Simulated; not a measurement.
Debugging a search for lower mean-field states of GaS (charge +1) (unnamed code's Python interface).

The script, `gas.py`:
```python
# -*- coding: utf-8 -*-
'''Restricted and unrestricted solutions of GaS(+), stretched and not.'''

from dataclasses import dataclass

import dft as az
import numpy as np


@dataclass
class RunConfig:
    basis: str = 'def2-SVP'
    functional: str = 'pbe0'
    net_charge: int = 1


opts = RunConfig()

GEOMETRY = '''
Ga    0.00000    0.00000    0.00000
S     0.00000    0.00000    2.29000
'''


def main():
    molecule = az.Crystal.molecule()
    for line in GEOMETRY.strip().splitlines():
        symbol, *xyz = line.split()
        molecule = molecule.atom(symbol, [float(v) for v in xyz])
    symbols = [site.symbol for site in molecule.cartesian_sites]

    start = np.array([site.position_ang for site in molecule.cartesian_sites])
    for factor in [1.0, 1.5]:
        xyz = (start - start.mean(axis=0)) * factor
        scaled = az.Crystal.molecule()
        for symbol, place in zip(symbols, xyz):
            scaled = scaled.atom(symbol, place.tolist())
        calculation = scaled.calculation()
        calculation = calculation.basis(gaussian=opts.basis)
        calculation = calculation.functional(opts.functional)
        calculation = calculation.charge(opts.net_charge)
        calculation = calculation.spin('collinear', total=2)
        for search in ('off', 'standard'):
            try:
                report = calculation.scf(lower_state_search=search).run(threads=1).report
            except az.DftError as error:
                print(f'x{factor} search {search}: {type(error).__name__}')
                continue
            state = report['mean_field']['state']
            print(f'all distances x{factor}, search {search:8s} E = {report["total_energy"]:.5f} eV  <S^2> = {abs(state["spin_squared"]):.3f}  other states met: {len(report["mean_field"]["others"])}')


if __name__ == '__main__':
    main()
```

Output of `python gas.py`:
```text
Traceback (most recent call last):
  File "gas.py", line 54, in <module>
    main()
    ~~~~^^
  File "gas.py", line 50, in main
    print(f'all distances x{factor}, search {search:8s} E = {report["total_energy"]:.5f} eV  <S^2> = {abs(state["spin_squared"]):.3f}  other states met: {len(report["mean_field"]["others"])}')
                                                             ~~~~~~^^^^^^^^^^^^^^^^
KeyError: 'total_energy'
```

Find the fault and give the corrected script.

The fault: the report has no such key (the free energy stands under free_energy_ev). Mended:

```diff
--- before
+++ after
@@ -49,3 +49,3 @@
             state = report['mean_field']['state']
-            print(f'all distances x{factor}, search {search:8s} E = {report["total_energy"]:.5f} eV  <S^2> = {abs(state["spin_squared"]):.3f}  other states met: {len(report["mean_field"]["others"])}')
+            print(f'all distances x{factor}, search {search:8s} E = {report["free_energy_ev"]:.5f} eV  <S^2> = {abs(state["spin_squared"]):.3f}  other states met: {len(report["mean_field"]["others"])}')
```

With that change:

Output of `python gas.py`:
```text
all distances x1.0, search off      E = -63183.35280 eV  <S^2> = 2.011  other states met: 0
all distances x1.0, search standard E = -63183.35280 eV  <S^2> = 2.011  other states met: 1
all distances x1.5, search off      E = -63182.87849 eV  <S^2> = 2.004  other states met: 0
all distances x1.5, search standard E = -63183.34007 eV  <S^2> = 2.007  other states met: 2
```

Notes:
- Total energies depend on the basis set; only differences at equal settings carry meaning.
- The count of other states can hold repeated and symmetry-equivalent ends of the search; scaling all distances is a test, and for more than two atoms no physical path.
- The run takes the species as open-shell (spin multiplicity 3), which needn't be its ground state.
- The spin state was assumed, and another may lie lower.
- Finished in 7.3 s on 1 thread of Arm Neoverse V1, on a shared host, peak memory 0.2 GiB.
